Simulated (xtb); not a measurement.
# CuAsH4O (SMILES [OH][Cu]<-[AsH3]): GFN2-xTB

Aim: the energy change on altering one bond length of CuAsH4O at GFN2-xTB, from 2 runs. 

Program for the calculation: xtb 6.7.1.

2 further runs of the same task are left out: 1 that didn't finish, 1 set aside as unsound or not needed.

## Step 1: Starting point

The species is CuAsH4O (7 atoms), meant as a singlet with charge 0. SMILES: `[OH][Cu]<-[AsH3]`. Geometry: a GFN2-xTB relaxation, a rough one for these elements and not checked as a minimum. This is one conformer, not always the lowest.

Bond lengths: Cu1–As2 2.241 Å, Cu1–O6 1.744 Å, As2–H3 1.485 Å, As2–H4 1.485 Å, As2–H5 1.481 Å, O6–H7 0.956 Å. Angles: As2–Cu1–O6 175.7°, Cu1–As2–H3 122.5°, Cu1–As2–H4 123.5°, Cu1–As2–H5 123.1°, Cu1–O6–H7 114.4°, H3–As2–H4 92.9°, H3–As2–H5 93.2°, H4–As2–H5 93.3°.

## Step 2: Energy and gradient at GFN2-xTB

Contents of .CHRG:

```
0
```

Contents of .UHF:

```
0
```

Contents of struc.tmol:

```
$coord
     -0.059375194836      0.105730176673     -2.015014966688  cu
     -0.127877766853      0.159700754792      2.219804586814  as
      2.203647428449     -0.044238488577      3.767017851352  h
     -1.494830056363     -1.737603171593      3.770381563853  h
     -1.110969988667      2.317994756250      3.705620649562  h
     -0.110473389246      0.289033610762     -5.305254916797  o
      0.699897864778     -1.090617638305     -6.142535870835  h
$end
```

On the command line:

```sh
$ xtb struc.tmol --json --grad --parallel 1 > out.txt 2> xtb.err
```

Output:

```text
* xtb version 6.7.1
[...]
          :  # basis functions                  28          :
[...]
          :  # electrons                        26          :
[...]
          :  Hamiltonian                  GFN2-xTB          :
[...]
          :  net charge                          0          :
          :  unpaired electrons                  0          :
[...]
   *** convergence criteria satisfied after 12 iterations ***
[...]
         ::                     SUMMARY                     ::
         :::::::::::::::::::::::::::::::::::::::::::::::::::::
         :: total energy             -12.350378072612 Eh    ::
         :: gradient norm              0.000603880085 Eh/a0 ::
         :: HOMO-LUMO gap              3.359406463123 eV    ::
         ::.................................................::
         :: SCC energy               -12.394819549948 Eh    ::
         :: -> isotropic ES            0.063938698241 Eh    ::
         :: -> anisotropic ES          0.000561357345 Eh    ::
         :: -> anisotropic XC         -0.000416973799 Eh    ::
         :: -> dispersion             -0.003056859811 Eh    ::
         :: repulsion energy           0.044441477335 Eh    ::
         :: add. restraining           0.000000000000 Eh    ::
         :: total charge               0.000000000000 e     ::
         :::::::::::::::::::::::::::::::::::::::::::::::::::::
[...]
        13        2.0000           -0.3356670              -9.1340 (HOMO)
        14                         -0.2122111              -5.7746 (LUMO)
[...]
     #   Z          covCN         q      C6AA      α(0)
     1  29          1.691     0.190   146.306    27.542
     2  33          3.851     0.114   210.915    26.613
     3   1          0.973     0.030     2.580     2.510
     4   1          0.973     0.031     2.569     2.505
     5   1          0.973     0.033     2.538     2.490
     6   8          1.565    -0.638    26.148     6.900
     7   1          0.806     0.240     0.931     1.515
[...]
     #   Z sym  total        # sym  WBO       # sym  WBO       # sym  WBO
 ---------------------------------------------------------------------------
     1  29      1.656 --     6      0.899     2      0.639
     2  33      3.543 --     3      0.950     5      0.950     4      0.948
                             1      0.639
     3   1      0.999 --     2      0.950
     4   1      0.999 --     2      0.948
     5   1      0.999 --     2      0.950
     6   8      1.881 --     7      0.921     1      0.899
     7   1      0.942 --     6      0.921
 ---------------------------------------------------------------------------
[...]
molecular dipole:
                 x           y           z       tot (Debye)
 q only:        0.197      -0.387       2.127
   full:        0.242      -0.470       2.256       5.889
molecular quadrupole (traceless):
[...]
          | TOTAL ENERGY              -12.350378072612 Eh   |
          | GRADIENT NORM               0.000603880085 Eh/α |
          | HOMO-LUMO GAP               3.359406463123 eV   |
           -------------------------------------------------
[...]
```

Standard error:

```text
normal termination of xtb
```

It took 0.026 s on 1 thread of Arm Neoverse V1, shared host.

## Step 3: The distorted shape: energy and one-electron properties at GFN2-xTB

Contents of xtb.inp:

```
$chrg 0
$spin 0
$end
```

Contents of mol.xyz:

```xyz
7
AsCuH4O
Cu    -0.08344     0.17014    -0.98769
As    -0.11968     0.19870     1.25328
H      1.11410     0.09078     2.07203
H     -0.84304    -0.80531     2.07381
H     -0.58790     1.22663     1.96093
O     -0.11048     0.26714    -2.72881
H      0.31836    -0.46294    -3.17188
```

On the command line:

```sh
$ xtb mol.xyz -I xtb.inp --vfukui --molden --parallel 1 > mol.out
```

Output:

```text
* xtb version 6.7.1
[...]
          :  # basis functions                  28          :
[...]
          :  # electrons                        26          :
[...]
          :  Hamiltonian                  GFN2-xTB          :
[...]
          :  net charge                          0          :
          :  unpaired electrons                  0          :
[...]
   *** convergence criteria satisfied after 12 iterations ***
[...]
         ::                     SUMMARY                     ::
         :::::::::::::::::::::::::::::::::::::::::::::::::::::
         :: total energy             -12.341371037241 Eh    ::
         :: gradient norm              0.107948766096 Eh/a0 ::
         :: HOMO-LUMO gap              3.307268613767 eV    ::
         ::.................................................::
         :: SCC energy               -12.401705908648 Eh    ::
         :: -> isotropic ES            0.063968068439 Eh    ::
         :: -> anisotropic ES          0.000929538040 Eh    ::
         :: -> anisotropic XC         -0.000709230919 Eh    ::
         :: -> dispersion             -0.003048851852 Eh    ::
         :: repulsion energy           0.060334871407 Eh    ::
         :: add. restraining           0.000000000000 Eh    ::
         :: total charge              -0.000000000000 e     ::
         :::::::::::::::::::::::::::::::::::::::::::::::::::::
[...]
        13        2.0000           -0.3350917              -9.1183 (HOMO)
        14                         -0.2135518              -5.8110 (LUMO)
[...]
     #   Z          covCN         q      C6AA      α(0)
     1  29          1.691     0.185   146.389    27.550
     2  33          3.855     0.103   211.214    26.632
     3   1          0.973     0.026     2.632     2.536
     4   1          0.973     0.027     2.622     2.531
     5   1          0.978     0.054     2.259     2.349
     6   8          1.565    -0.636    26.111     6.895
     7   1          0.806     0.241     0.931     1.515
[...]
     #   Z sym  total        # sym  WBO       # sym  WBO       # sym  WBO
 ---------------------------------------------------------------------------
     1  29      1.661 --     6      0.900     2      0.650
     2  33      3.569 --     5      0.957     3      0.953     4      0.951
                             1      0.650
     3   1      0.999 --     2      0.953
     4   1      0.999 --     2      0.951
     5   1      0.997 --     2      0.957
     6   8      1.884 --     7      0.921     1      0.900
     7   1      0.942 --     6      0.921
 ---------------------------------------------------------------------------
[...]
molecular dipole:
                 x           y           z       tot (Debye)
 q only:        0.177      -0.344       2.149
   full:        0.180      -0.335       2.333       6.007
molecular quadrupole (traceless):
[...]
          | TOTAL ENERGY              -12.341371037241 Eh   |
          | GRADIENT NORM               0.107948766096 Eh/α |
          | HOMO-LUMO GAP               3.307268613767 eV   |
           -------------------------------------------------
[...]
```

Standard error:

```text
normal termination of xtb
```

It took 0.034 s on 1 thread of Arm Neoverse V1, shared host.

Atomic charges (e):

```tsv
atom	Mulliken
Cu1	+0.185
As2	+0.103
H3	+0.026
H4	+0.027
H5	+0.054
O6	-0.636
H7	+0.241
```

## Step 4: Outcome

Level: GFN2-xTB.

| quantity | value |
| --- | --- |
| first shape: total energy | -12.35038 Eh |
| first shape: dipole moment | 5.89 D |
| first shape: HOMO energy | -9.13 eV |
| first shape: LUMO energy | -5.77 eV |
| first shape: HOMO–LUMO gap | 3.36 eV |
| first shape: dispersion energy | -8.03 kJ/mol |
| first shape: largest force on an atom | 0.020 eV/Å |
| first shape: mean polarisability (D4 model) | 70.1 bohr³ |
| distorted shape: total energy | -12.34137 Eh |
| distorted shape: dipole moment | 6.01 D |
| distorted shape: HOMO energy | -9.12 eV |
| distorted shape: LUMO energy | -5.81 eV |
| distorted shape: HOMO–LUMO gap | 3.31 eV |
| distorted shape: dispersion energy | -8.00 kJ/mol |
| distorted shape: mean polarisability (D4 model) | 70.0 bohr³ |
| energy change with the As2–H5 bond shortened from 1.481 to 1.333 Å | 0.245 eV |

What this shows: With the As2–H5 bond shortened from 1.481 to 1.333 Å the energy rises by 0.25 eV (23.6 kJ/mol). Mulliken charges (first shape) run from -0.64 on O6 to +0.24 on H7.
